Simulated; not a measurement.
# 3 C2H6 + 4 NH3 in a periodic box: molecular dynamics

Aim: see how the packed molecules move, order and perhaps react. The start is relaxed first. Runs: 20 steps of 0.5 fs under a Langevin thermostat at 400 K; 30 steps of 0.5 fs under a Nosé-Hoover thermostat at 400 K. The molecules were packed at random to 0.468 g/cm³.

Program: an electronic-structure code. Level of theory: DFT r2SCAN, plane waves, PAW, scalar-relativistic, no spin polarisation. These are calculated values, not measurements.

## Step 1: The starting structure

The cell holds 40 atoms (C6H30N4): a = 8.250 Å, b = 8.250 Å, c = 8.250 Å, α = 90.00°, β = 90.00°, γ = 90.00°.

The coordinates stand in the first input below.

## Step 2: Relaxing the start

Contents of input.yaml:

```yaml
accuracy: low
crystal:
  lattice:
    - [8.250413, 0.0, 0.0]
    - [0.0, 8.250413, 0.0]
    - [0.0, 0.0, 8.250413]
  atoms:
    - { symbol: C, position: [0.0653116, 0.1216004, 0.7349814] }
    - { symbol: C, position: [0.2299787, 0.1438138, 0.8157947] }
    - { symbol: H, position: [0.0101384, 0.2384382, 0.7058196] }
    - { symbol: H, position: [0.0761852, 0.0529384, 0.62223] }
    - { symbol: H, position: [-0.0183985, 0.0561561, 0.8140714] }
    - { symbol: H, position: [0.2851519, 0.026976, 0.8449565] }
    - { symbol: H, position: [0.3136888, 0.2092581, 0.7367046] }
    - { symbol: H, position: [0.2191051, 0.2124757, 0.9285461] }
    - { symbol: C, position: [0.5894434, 0.3273071, 0.3831884] }
    - { symbol: C, position: [0.4805163, 0.1802572, 0.4086967] }
    - { symbol: H, position: [0.5222853, 0.427821, 0.3290376] }
    - { symbol: H, position: [0.6400564, 0.3698835, 0.4979541] }
    - { symbol: H, position: [0.690667, 0.2985313, 0.3027439] }
    - { symbol: H, position: [0.5476745, 0.0797434, 0.4628476] }
    - { symbol: H, position: [0.3792928, 0.209033, 0.4891412] }
    - { symbol: H, position: [0.4299033, 0.1376808, 0.2939311] }
    - { symbol: C, position: [0.50472, 0.4650261, 1.044838] }
    - { symbol: C, position: [0.4489588, 0.5628144, 0.8983198] }
    - { symbol: H, position: [0.6209348, 0.5092405, 1.090497] }
    - { symbol: H, position: [0.4169951, 0.4727856, 1.143781] }
    - { symbol: H, position: [0.5195779, 0.3370328, 1.0141371] }
    - { symbol: H, position: [0.3327439, 0.5186, 0.8526608] }
    - { symbol: H, position: [0.4341009, 0.6908077, 0.9290207] }
    - { symbol: H, position: [0.5366836, 0.5550549, 0.7993768] }
    - { symbol: "N", position: [0.9544092, 0.4112363, 0.5028055] }
    - { symbol: H, position: [0.9680698, 0.5327027, 0.5185463] }
    - { symbol: H, position: [1.0554808, 0.3723229, 0.4439945] }
    - { symbol: H, position: [0.8607464, 0.3968125, 0.4240165] }
    - { symbol: "N", position: [0.4234703, 0.788144, 0.2434551] }
    - { symbol: H, position: [0.4638697, 0.9017649, 0.2180259] }
    - { symbol: H, position: [0.3247824, 0.8018706, 0.3159861] }
    - { symbol: H, position: [0.5104222, 0.735172, 0.3128944] }
    - { symbol: "N", position: [-0.000689, 0.1654218, 0.122984] }
    - { symbol: H, position: [0.0352043, 0.283261, 0.1267353] }
    - { symbol: H, position: [0.087064, 0.1043953, 0.0616355] }
    - { symbol: H, position: [-0.1013442, 0.1620919, 0.0519495] }
    - { symbol: "N", position: [0.8748287, 0.7399041, 0.9094417] }
    - { symbol: H, position: [0.8053561, 0.8379421, 0.8820453] }
    - { symbol: H, position: [0.9461025, 0.7193371, 0.8110267] }
    - { symbol: H, position: [0.7978702, 0.643955, 0.9171639] }
basis:
  ecutwfc: 500.0
kpoints:
  mp_grid: { grid: [1, 1, 1] }
hamiltonian:
  xc: r2scan
scf:
  occupations: { method: fermi_dirac, width: 0.02 }
  lower_state_search: "off"
relax:
  f_tol: 0.3
  max_steps: 15
  adjacent_minimum: "off"
```

Run with:

```bash
> dft run input.yaml --threads 1 --pin off --max-ram 3072MiB --backend cpu --events-out ev --progress --plain --runs-dir out
```

Output, shortened:

```text
settings of this run that can trade accuracy for cost: accuracy: low. Do not mix this run's numbers with those of runs without the same settings; the input reference describes each key
Warning: RAYON_NUM_THREADS=1 ignored (pool sized by the plan → 1); use --threads N
[...]
Pseudopotentials: kind: paw
Pseudopotential: C, paw, valence charge 4, recommended cutoff 500 eV (meta_gga), C.paw
Pseudopotential: H, paw, valence charge 1, recommended cutoff 500 eV (meta_gga), H.paw
Pseudopotential: N, paw, valence charge 5, recommended cutoff 500 eV (meta_gga), N.paw
Functional definition: r2SCAN
[...]
Crystal: 40 atoms, lattice volume = 561.600 Å³
Basis set: ecut = 500 eV, 14243 PW (Γ), exchange–correlation on 192×192×192 points (27 copies of the dense FFT grid, shifted against one another)
Bands: 77, of which v1, the nominal top of the filled ones, is band 37 counted from 1 (36 counted from 0)
Symmetry: 1 space group operations
Space group: P1 (ITA 1), of the structure as read, at distance tolerance 8.3e-5 Å
k-points: 1
[...]
SCF iter   1: F=-3536.347498 eV  HF=-3537.290094 eV  |F-HF|=9.43e-1  |Δ(HF+E_count)|=         —  Δρ=3.92e-3  dr2=1.39e-1  dr2_τ=2.38e0  ethr=1.77e-3  ⟨swp⟩=7.0  Hψ=422  notcnv=0  defer=9
[...]
relax step   1: F+E_penalty+E_count = -3536.41864267 eV  Δ(F+E_penalty+E_count) = +0.000e0 eV  max|allowed force component| = 3.942e-1 eV/Å  Δτ_max = 0.0000 Å  (7 SCF iters, dr2 threshold 1.00e-4 eV, accepted)
[...]
relax step   2: F+E_penalty+E_count = -3536.66004995 eV  Δ(F+E_penalty+E_count) = -2.414e-1 eV  max|allowed force component| = 2.648e-1 eV/Å  Δτ_max = 0.1958 Å  (8 SCF iters, accepted)
[...]
relax step   3: F+E_penalty+E_count = -3536.78669963 eV  Δ(F+E_penalty+E_count) = -1.266e-1 eV  max|allowed force component| = 6.256e-1 eV/Å  Δτ_max = 0.1953 Å  (8 SCF iters, accepted)
[...]
```

## Step 3: The output, continued: start relaxed

Output, continued, shortened:

```text
SCF iter   1: F=-3536.704232 eV  HF=-3537.005692 eV  |F-HF|=3.01e-1  |Δ(HF+E_count)|=         —  Δρ=2.20e-2  dr2=1.19e0  dr2_τ=1.61e0  ethr=1.58e-3  ⟨swp⟩=1.0  Hψ=224  notcnv=0
[...]
relax step   4: F+E_penalty+E_count = -3536.93530494 eV  Δ(F+E_penalty+E_count) = -1.486e-1 eV  max|allowed force component| = 2.637e-1 eV/Å  Δτ_max = 0.2000 Å  (7 SCF iters, dr2 threshold 1.00e-4 eV, accepted)
[...]
relax step   5: F+E_penalty+E_count = -3536.93530635 eV  Δ(F+E_penalty+E_count) = -1.407e-6 eV  max|allowed force component| = 2.630e-1 eV/Å  Δτ_max = 0.0000 Å  (4 SCF iters, accepted)
[...]
SCF iter   2: F=-3536.935306 eV  HF=-3536.935306 eV  |F-HF|=8.47e-9  |Δ(HF+E_count)|=   9.76e-9  Δρ=2.88e-7  dr2=1.52e-9  dr2_τ=2.92e-10  ethr=1.63e-11  ⟨swp⟩=4.0  Hψ=164  notcnv=0
[...]
SCF converged after 2 iterations
Free energy (F): -3536.935306 eV
[...]
E sigma→0 (E₀):  -3536.935306 eV
[...]
    - { symbol: H, position: [0.507751371549438, 0.7328817377110043, 0.32573006521631237] }
    - { symbol: N, position: [-0.02931920715991007, 0.18216402986760305, 0.15443354064987058] }
    - { symbol: H, position: [0.01967863054568984, 0.2924468718004136, 0.1278654296817256] }
    - { symbol: H, position: [0.054231097460284, 0.09872585026138671, 0.11835598309476111] }
    - { symbol: H, position: [-0.12268449861752453, 0.16860426004037363, 0.07556519324779698] }
    - { symbol: N, position: [0.868613239748325, 0.7447042293983714, 0.9094399019184976] }
    - { symbol: H, position: [0.7930050739612491, 0.8317235155750192, 0.8666269023632321] }
    - { symbol: H, position: [0.951505101986889, 0.7247387167177373, 0.8208515057367652] }
    - { symbol: H, position: [0.8011054022932625, 0.6422062405330236, 0.9157472878863522] }
settings of this run that can trade accuracy for cost: accuracy: low. Do not mix this run's numbers with those of runs without the same settings; the input reference describes each key
```

Run time: 2.3 min. Hardware: 1 thread of Arm Neoverse V1, shared host; peak memory 0.95 GiB.

Step by step:

| step | energy from step 1 (eV/cell) | largest force component (eV/Å) |
| --- | --- | --- |
| 1 | 0.0000 | 0.3942 |
| 2 | -0.2414 | 0.2648 |
| 3 | -0.3681 | 0.6256 |
| 4 | -0.5167 | 0.2637 |
| 5 | -0.5167 | 0.2630 |

Step 1 is the start. Step 5 solves the same geometry again.

Largest move: H35, 0.54 Å.

## Step 4: Run 1

20 steps of 0.5 fs under a Langevin thermostat at 400 K, from the relaxed start. H is given a mass of 2.014 u.

Contents of input.yaml:

```yaml
accuracy: low
crystal:
  lattice:
    - [8.250413, 0.0, 0.0]
    - [0.0, 8.250413, 0.0]
    - [0.0, 0.0, 8.250413]
  atoms:
    - { symbol: C, position: [0.07472235, 0.10936176, 0.73551808] }
    - { symbol: C, position: [0.23804316, 0.1360485, 0.81759681] }
    - { symbol: H, position: [0.01599007, 0.22392621, 0.70635299] }
    - { symbol: H, position: [0.0877167, 0.0424931, 0.62209446] }
    - { symbol: H, position: [-0.00643062, 0.03994645, 0.81345391] }
    - { symbol: H, position: [0.29553858, 0.02149586, 0.85079813] }
    - { symbol: H, position: [0.32149408, 0.20211289, 0.7394912] }
    - { symbol: H, position: [0.22517204, 0.20806216, 0.92763774] }
    - { symbol: C, position: [0.58809157, 0.32586087, 0.40431544] }
    - { symbol: C, position: [0.46824776, 0.18537189, 0.40657933] }
    - { symbol: H, position: [0.53086706, 0.43651202, 0.36110957] }
    - { symbol: H, position: [0.63683818, 0.34938608, 0.5252086] }
    - { symbol: H, position: [0.68921564, 0.29931219, 0.32286553] }
    - { symbol: H, position: [0.52464054, 0.07521861, 0.45413475] }
    - { symbol: H, position: [0.36308678, 0.21175858, 0.48210121] }
    - { symbol: H, position: [0.42353202, 0.1591025, 0.28456156] }
    - { symbol: C, position: [0.5021094, 0.45540217, 1.01627503] }
    - { symbol: C, position: [0.44747157, 0.55790527, 0.87344804] }
    - { symbol: H, position: [0.61502827, 0.500943, 1.06830607] }
    - { symbol: H, position: [0.4123566, 0.4593579, 1.11294138] }
    - { symbol: H, position: [0.52094037, 0.32869196, 0.98230599] }
    - { symbol: H, position: [0.3317407, 0.51481435, 0.82623406] }
    - { symbol: H, position: [0.43107813, 0.68327686, 0.91213755] }
    - { symbol: H, position: [0.53517684, 0.55515393, 0.77438296] }
    - { symbol: "N", position: [0.98189363, 0.44641381, 0.50330429] }
    - { symbol: H, position: [0.99693421, 0.5671448, 0.48191418] }
    - { symbol: H, position: [1.07925076, 0.38905906, 0.45437249] }
    - { symbol: H, position: [0.88626467, 0.41001439, 0.43503886] }
    - { symbol: "N", position: [0.42345967, 0.78439382, 0.25285144] }
    - { symbol: H, position: [0.4701711, 0.89294178, 0.21964161] }
    - { symbol: H, position: [0.32683052, 0.80993196, 0.32439324] }
    - { symbol: H, position: [0.50775137, 0.73288174, 0.32573007] }
    - { symbol: "N", position: [-0.02931921, 0.18216403, 0.15443354] }
    - { symbol: H, position: [0.01967863, 0.29244687, 0.12786543] }
    - { symbol: H, position: [0.0542311, 0.09872585, 0.11835598] }
    - { symbol: H, position: [-0.1226845, 0.16860426, 0.07556519] }
    - { symbol: "N", position: [0.86861324, 0.74470423, 0.9094399] }
    - { symbol: H, position: [0.79300507, 0.83172352, 0.8666269] }
    - { symbol: H, position: [0.9515051, 0.72473872, 0.82085151] }
    - { symbol: H, position: [0.8011054, 0.64220624, 0.91574729] }
basis:
  ecutwfc: 500.0
kpoints:
  mp_grid: { grid: [1, 1, 1] }
hamiltonian:
  xc: r2scan
scf:
  occupations: { method: fermi_dirac, width: 0.02 }
  lower_state_search: "off"
md:
  timestep: 0.5
  n_steps: 20
  ensemble: nvt_langevin
  temperature: 400.0
  initial_velocities: maxwell_boltzmann
  seed: 98922
  friction: 0.02
  masses: [{ species: H, mass: 2.014 }]
```

Run with:

```bash
> dft run input.yaml --threads 1 --pin off --max-ram 3072MiB --backend cpu --events-out ev --progress --plain --runs-dir out
```

Output, shortened:

```text
Warning: md: disabling space-group detection — thermal motion breaks the input geometry's symmetry, so no spatial operation reduces the k-mesh or symmetrises the density; time reversal is kept, so that k and −k are solved as one point where they differ and the mesh holds both, and exact [...]
settings of this run that can trade accuracy for cost: accuracy: low. Do not mix this run's numbers with those of runs without the same settings; the input reference describes each key
Warning: RAYON_NUM_THREADS=1 ignored (pool sized by the plan → 1); use --threads N
[...]
[... 5 set-up lines as earlier in the session ...]
[...]
Crystal: 40 atoms, lattice volume = 561.600 Å³
Basis set: ecut = 500 eV, 14243 PW (Γ), exchange–correlation on 192×192×192 points (27 copies of the dense FFT grid, shifted against one another)
Bands: 77, of which v1, the nominal top of the filled ones, is band 37 counted from 1 (36 counted from 0)
[... 1 set-up line as earlier in the session ...]
k-points: 1
[...]
SCF iter   1: F=-3536.869768 eV  HF=-3537.824872 eV  |F-HF|=9.55e-1  |Δ(HF+E_count)|=         —  Δρ=3.71e-3  dr2=1.28e-1  dr2_τ=2.38e0  ethr=1.77e-3  ⟨swp⟩=6.0  Hψ=375  notcnv=0  defer=18
[...]
md step     0: t =     0.00 fs  T =   390.0 K  F+E_penalty+E_count = -3536.93530634 eV  E_kin = 2.016456 eV  (9 SCF iters)
[...]
md step     1: t =     0.50 fs  T =   387.5 K  F+E_penalty+E_count = -3536.90886733 eV  E_kin = 2.003486 eV  (7 SCF iters)
[...]
md step     2: t =     1.00 fs  T =   369.9 K  F+E_penalty+E_count = -3536.83497352 eV  E_kin = 1.912381 eV  (7 SCF iters)
[...]
```

## Step 5: The output, continued: dynamics from the start

Output, continued, shortened:

```text
md step     3: t =     1.50 fs  T =   331.3 K  F+E_penalty+E_count = -3536.72598928 eV  E_kin = 1.713008 eV  (7 SCF iters)
[...]
md step     7: t =     3.50 fs  T =   282.7 K  F+E_penalty+E_count = -3536.24075460 eV  E_kin = 1.461928 eV  (5 SCF iters)
[...]
md step    11: t =     5.50 fs  T =   239.5 K  F+E_penalty+E_count = -3536.11136306 eV  E_kin = 1.238095 eV  (5 SCF iters)
[...]
md step    15: t =     7.50 fs  T =   254.6 K  F+E_penalty+E_count = -3536.02486806 eV  E_kin = 1.316504 eV  (5 SCF iters)
[...]
md step    19: t =     9.50 fs  T =   229.5 K  F+E_penalty+E_count = -3535.79564003 eV  E_kin = 1.186642 eV  (5 SCF iters)
[...]
md step    20: t =    10.00 fs  T =   228.8 K  F+E_penalty+E_count = -3535.76584106 eV  E_kin = 1.182744 eV  (7 SCF iters)
[...]
Free energy (F): -3535.765841 eV
[...]
E sigma→0 (E₀):  -3535.765841 eV
Fermi energy:    -1.454921 eV
[...]
--- Forces (eV/Å), atoms counted from 1 ---
  atom   1  C      2.28634427     0.57466510     1.02323825
  atom   2  C     -1.50424250     0.05503624    -0.15369277
  atom   3  H     -0.24082487     0.65278464    -0.40328303
  atom   4  H     -0.08564679    -0.38094248    -0.58962281
  atom   5  H      0.00156234    -0.69727018     0.43328920
  atom   6  H     -0.50218520    -0.30747823    -0.05203822
  atom   7  H     -0.31621084     0.17655909    -0.04709568
  atom   8  H      0.42029086    -0.13017440    -0.18482507
[...]
--- MD trajectory: 20 steps, t = 0.0 → 10.0 fs ---
  final state: T = 228.8 K   F+E_penalty+E_count = -3535.76584106 eV   E_kin = 1.182744 eV
settings of this run that can trade accuracy for cost: accuracy: low. Do not mix this run's numbers with those of runs without the same settings; the input reference describes each key
```

It took 7.7 min on 1 thread of Arm Neoverse V1, shared host; peak memory 0.97 GiB.

## Step 6: What the atoms did

The trajectory, step by step (energies from step 0); msd is the mean square displacement from the start, the centre of mass held:

| time (fs) | T (K) | potential energy change (meV/atom) | msd H (Å²) | msd N (Å²) | msd C (Å²) |
| --- | --- | --- | --- | --- | --- |
| 0.0 | 390 | 0.0 | 0.000 | 0.000 | 0.000 |
| 0.5 | 387 | 0.7 | 0.000 | 0.000 | 0.000 |
| 1.0 | 370 | 2.5 | 0.000 | 0.000 | 0.000 |
| 1.5 | 331 | 5.2 | 0.001 | 0.000 | 0.000 |
| 2.0 | 320 | 8.4 | 0.002 | 0.000 | 0.000 |
| 2.5 | 310 | 11.8 | 0.003 | 0.001 | 0.000 |
| 3.0 | 300 | 14.8 | 0.004 | 0.001 | 0.000 |
| 3.5 | 283 | 17.4 | 0.005 | 0.001 | 0.001 |
| 4.0 | 254 | 19.2 | 0.006 | 0.002 | 0.001 |
| 4.5 | 250 | 20.1 | 0.007 | 0.002 | 0.001 |
| 5.0 | 246 | 20.4 | 0.008 | 0.002 | 0.001 |
| 5.5 | 239 | 20.6 | 0.009 | 0.003 | 0.001 |
| 6.0 | 240 | 20.8 | 0.010 | 0.003 | 0.002 |
| 6.5 | 260 | 21.2 | 0.012 | 0.003 | 0.002 |
| 7.0 | 261 | 21.8 | 0.013 | 0.004 | 0.002 |
| 7.5 | 255 | 22.8 | 0.015 | 0.004 | 0.002 |
| 8.0 | 242 | 24.0 | 0.016 | 0.004 | 0.003 |
| 8.5 | 243 | 25.5 | 0.018 | 0.004 | 0.003 |
| 9.0 | 231 | 27.1 | 0.019 | 0.005 | 0.003 |
| 9.5 | 230 | 28.5 | 0.021 | 0.005 | 0.003 |
| 10.0 | 229 | 29.2 | 0.022 | 0.005 | 0.004 |

time (fs), T (K) and a bar:
```
      0.0        390 ##############################
      0.5        387 ##############################
      1.0        370 ##########################
      1.5        331 ###################
      2.0        320 #################
      2.5        310 ###############
      3.0        300 #############
      3.5        283 ##########
      4.0        254 #####
      4.5        250 ####
      5.0        246 ###
      5.5        239 ##
      6.0        240 ##
      6.5        260 ######
      7.0        261 ######
      7.5        255 #####
      8.0        242 ##
      8.5        243 ###
      9.0        231 
      9.5        230 
     10.0        229
```

Pair distribution over the second half of the run:

| r (Å) | g H–H | g C–H | g H–N |
| --- | --- | --- | --- |
| 0.68 | 0.00 | 0.00 | 0.00 |
| 0.84 | 0.00 | 0.00 | 0.00 |
| 1.00 | 0.00 | 10.82 | 25.98 |
| 1.16 | 0.00 | 12.81 | 1.45 |
| 1.32 | 0.00 | 0.00 | 0.00 |
| 1.48 | 1.10 | 0.00 | 0.00 |
| 1.64 | 3.03 | 0.00 | 0.00 |
| 1.80 | 2.57 | 0.00 | 0.00 |
| 1.96 | 0.22 | 0.17 | 0.00 |
| 2.12 | 0.49 | 3.14 | 0.00 |
| 2.28 | 0.47 | 2.40 | 0.00 |
| 2.44 | 0.90 | 0.11 | 0.08 |
| 2.60 | 1.40 | 0.23 | 0.43 |
| 2.76 | 0.89 | 0.17 | 0.44 |
| 2.92 | 0.92 | 0.76 | 1.60 |
| 3.08 | 1.29 | 0.88 | 1.14 |
| 3.24 | 0.59 | 0.66 | 0.78 |
| 3.40 | 0.74 | 1.40 | 0.39 |
| 3.56 | 1.02 | 0.66 | 0.51 |
| 3.72 | 0.93 | 0.92 | 0.43 |
| 3.88 | 0.94 | 0.54 | 0.83 |
| 4.04 | 0.95 | 1.50 | 0.93 |

First peaks of g(r) (not always the tallest), and, where a minimum follows, the mean number of second-named atoms round a first-named one up to the next minimum:

| pair | peak (Å) | height | minimum (Å) | neighbours |
| --- | --- | --- | --- | --- |
| H–H | 1.64 | 3.0 | 2.04 | 2.1 |
| C–H | 1.08 | 22.6 | 1.32 | 3.0 |
| H–N | 1.00 | 26.0 | 1.24 | 0.4 |

(Part 1 of 2 ends here.)
